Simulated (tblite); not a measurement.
**GFN2-xTB run of Be2N2H6 ((HBe-mu-NH2)2)**

We compute a geometry optimisation of Be2N2H6 ((HBe-mu-NH2)2). Input form: a Python script.

Program for the calculation: tblite 0.8.0.

16 further runs of the same task are left out: 16 set aside as unsound or not needed.

### 1 The structure to begin with

Be2N2H6: 10 atoms, total charge 0, spin state singlet. Geometry: a GFN2-xTB relaxation, a rough one for these elements and not checked as a minimum. The run starts from this shape.

Bond lengths: Be1–N3 1.701 Å, N3–Be4 1.700 Å, Be1–N6 1.700 Å, Be4–N6 1.700 Å, Be1–H2 1.289 Å, Be4–H5 1.288 Å, N3–H7 1.012 Å, N3–H8 1.012 Å, N6–H9 1.011 Å, N6–H10 1.012 Å. Some angles: Be1–N3–Be4 75.7°, N3–Be1–N6 94.5°, N3–Be4–N6 94.5°, Be1–N6–Be4 75.7°, Be1–N3–H7 123.8°, Be1–N3–H8 113.4°, Be4–N3–H7 123.7°, Be4–N3–H8 113.6°, H2–Be1–N3 131.6°, H2–Be1–N6 131.5°.

### 2 A geometry optimisation at GFN2-xTB

Contents of input.xyz:

```xyz
10
start geometry
Be     0.584630     0.812780    -0.389140
H      1.133520     1.978690    -0.384310
N      1.034230    -0.649480     0.353710
Be    -0.604830    -0.457300     0.760260
H     -1.220060    -0.534600     1.889720
N     -1.013580     0.320630    -0.695030
H      1.776570    -0.729660     1.036090
H      1.202220    -1.398910    -0.304940
H     -1.787770     0.965360    -0.783780
H     -1.104930    -0.307510    -1.482590
```

Contents of xtb_job.py:

```python
import json
import numpy as np
from tblite.interface import Calculator
from tblite.interface import symbols_to_numbers
from scipy.optimize import minimize

symbols = list(map(str, np.loadtxt("input.xyz", skiprows=2, usecols=0, dtype=str, ndmin=1)))
numbers = np.array(symbols_to_numbers(symbols))
positions = np.loadtxt("input.xyz", skiprows=2, usecols=(1, 2, 3), ndmin=2) / 0.52917721

calc = Calculator("GFN2-xTB", numbers, positions, charge=0, uhf=0)
calc.set("verbosity", 0)
calc.set("accuracy", 0.01)
last, frames, energies, grads = [None], [], [], []

def fun(x):
    calc.update(x.reshape(-1, 3))
    last[0] = calc.singlepoint(last[0])
    return float(last[0].get('energy')), last[0].get('gradient').ravel()

def show(x):
    e, g = fun(x)
    frames.append(x.reshape(-1, 3).tolist())
    energies.append(e)
    grads.append(g.reshape(-1, 3).tolist())
    print(f"{len(energies) - 1:4d} {e:16.9f} {np.abs(g).max():12.3e} {np.linalg.norm(g):12.3e}")

print("step      energy/Eh       max grad     grad norm")
show(positions.ravel())
opt = minimize(fun, positions.ravel(), jac=True, method="BFGS", callback=show, options={"gtol": 3e-05, "maxiter": 500})
print("converged:", opt.success, "-", opt.message)
fun(opt.x)
result = last[0]
final = opt.x.reshape(-1, 3)
print("final geometry (angstrom)")
for s, p in zip(symbols, final * 0.529177210903):
    print(f"{s:<2} {p[0]:12.6f} {p[1]:12.6f} {p[2]:12.6f}")
print(f"total energy: {result.get('energy'):.8f} Eh")
eps = np.atleast_2d(result.get("orbital-energies")) * 27.211386
occ = np.atleast_2d(result.get("orbital-occupations"))
filled = occ.sum(axis=0) if eps.shape[0] == 1 else occ[0]
homo = np.nonzero(filled > 0.5)[0].max()
print("  MO   occupation   energy/eV")
for i in range(max(0, homo - 4), min(eps.shape[1], homo + 5)):
    print(f"{i + 1:4d} {filled[i]:10.4f} {eps[0, i]:12.4f}")
mu = result.get("dipole") * 2.541746
print(f"|mu|: {np.linalg.norm(mu):.4f} D, components " + " ".join(f"{c:.4f}" for c in mu))
q = result.get("charges")
print("Charges:", " ".join(f"{s}{i + 1}={c:+.4f}" for i, (s, c) in enumerate(zip(symbols, q))))
out = {k: np.asarray(result.get(k)).tolist() for k in ("energy", "gradient", "charges", "dipole", "orbital-energies", "orbital-occupations")}
out.update(symbols=symbols, positions=(positions * 0.529177210903).tolist(), final=final.tolist(), frames=frames, step_energies=energies, grads=grads, success=bool(opt.success))
json.dump(out, open("results.json", "w"))
```

Launch:

```
$ python xtb_job.py
```

The log of the run:

```text
step      energy/Eh       max grad     grad norm
   0    -10.350810503    2.111e-04    5.413e-04
   1    -10.350810716    1.258e-04    3.147e-04
   2    -10.350810891    1.318e-04    3.046e-04
   3    -10.350811064    1.461e-04    3.478e-04
   4    -10.350811237    1.325e-04    3.095e-04
   5    -10.350811352    9.118e-05    2.497e-04
   6    -10.350811465    1.180e-04    2.654e-04
   7    -10.350811610    1.712e-04    3.352e-04
   8    -10.350811789    1.505e-04    3.654e-04
   9    -10.350811963    1.291e-04    3.182e-04
  10    -10.350812112    1.121e-04    2.767e-04
  11    -10.350812252    1.612e-04    2.965e-04
  12    -10.350812398    1.851e-04    3.191e-04
  13    -10.350812541    1.292e-04    2.886e-04
  14    -10.350812657    9.174e-05    2.295e-04
  15    -10.350812738    7.156e-05    1.949e-04
  16    -10.350812793    8.081e-05    1.748e-04
  17    -10.350812836    5.690e-05    1.562e-04
  18    -10.350812878    6.505e-05    1.545e-04
  19    -10.350812923    5.701e-05    1.651e-04
  20    -10.350812963    6.812e-05    1.486e-04
  21    -10.350812988    4.964e-05    1.057e-04
  22    -10.350813002    2.810e-05    8.648e-05
converged: True - Optimization terminated successfully.
final geometry (angstrom)
Be     0.584227     0.811017    -0.390285
H      1.133060     1.977316    -0.380344
N      1.034531    -0.651495     0.350619
Be    -0.605073    -0.458605     0.758445
H     -1.217821    -0.532448     1.890216
N     -1.015340     0.321947    -0.695220
H      1.775014    -0.724214     1.036109
H      1.207584    -1.405140    -0.301952
H     -1.789729     0.966905    -0.783724
H     -1.106452    -0.305284    -1.483875
total energy: -10.35081300 Eh
  MO   occupation   energy/eV
   6     2.0000     -11.7165
   7     2.0000     -11.1997
   8     2.0000     -11.1060
   9     2.0000     -10.7122
  10     2.0000     -10.2696
  11     0.0000      -4.2641
  12     0.0000      -2.8466
  13     0.0000      -0.8486
  14     0.0000       0.2161
|mu|: 4.1637 D, components 0.1688 -2.8770 -3.0051
Charges: Be1=+0.5296 H2=-0.2631 N3=-0.5325 Be4=+0.5296 H5=-0.2631 N6=-0.5325 H7=+0.1341 H8=+0.1319 H9=+0.1342 H10=+0.1319
```

It took 1.2 s on 1 thread of Intel Xeon at 2.70GHz, shared host.

Step by step:

```csv
step,energy from the first frame kept (eV),largest force (eV/Å)
0,0.0000,0.0136
1,0.0000,0.0081
2,0.0000,0.0092
3,0.0000,0.0105
4,0.0000,0.0082
5,0.0000,0.0059
6,0.0000,0.0071
7,0.0000,0.0108
8,0.0000,0.0098
9,0.0000,0.0085
10,0.0000,0.0067
11,0.0000,0.0096
12,-0.0001,0.0111
13,-0.0001,0.0075
14,-0.0001,0.0068
15,-0.0001,0.0048
16,-0.0001,0.0056
17,-0.0001,0.0039
18,-0.0001,0.0039
19,-0.0001,0.0034
20,-0.0001,0.0047
21,-0.0001,0.0035
22,-0.0001,0.0020
```

After the run. Bond lengths: Be1–N3 1.700 Å, N3–Be4 1.701 Å, Be1–N6 1.700 Å, Be4–N6 1.700 Å, Be1–H2 1.289 Å, Be4–H5 1.289 Å, N3–H7 1.012 Å, N3–H8 1.012 Å, N6–H9 1.012 Å, N6–H10 1.012 Å. Some angles: Be1–N3–Be4 75.6°, N3–Be1–N6 94.6°, N3–Be4–N6 94.6°, Be1–N6–Be4 75.6°, Be1–N3–H7 123.4°, Be1–N3–H8 113.9°, Be4–N3–H7 123.5°, Be4–N3–H8 113.8°, H2–Be1–N3 131.5°, H2–Be1–N6 131.5°.

### 3 What came out

Level: GFN2-xTB.

```
               quantity         value
total energy at the end  -10.35081 Eh
          dipole moment        4.16 D
            HOMO energy     -10.27 eV
            LUMO energy      -4.26 eV
          HOMO–LUMO gap       6.01 eV
```

**Reading.** At the final geometry: Bond lengths: Be1–N3 1.700 Å, N3–Be4 1.701 Å, Be1–N6 1.700 Å, Be4–N6 1.700 Å, Be1–H2 1.289 Å, Be4–H5 1.289 Å, N3–H7 1.012 Å, N3–H8 1.012 Å, N6–H9 1.012 Å, N6–H10 1.012 Å. Some angles: Be1–N3–Be4 75.6°, N3–Be1–N6 94.6°, N3–Be4–N6 94.6°, Be1–N6–Be4 75.6°, Be1–N3–H7 123.4°, Be1–N3–H8 113.9°, Be4–N3–H7 123.5°, Be4–N3–H8 113.8°, H2–Be1–N3 131.5°, H2–Be1–N6 131.5°. The optimisation took 22 steps and changed the energy by -0.000 eV.
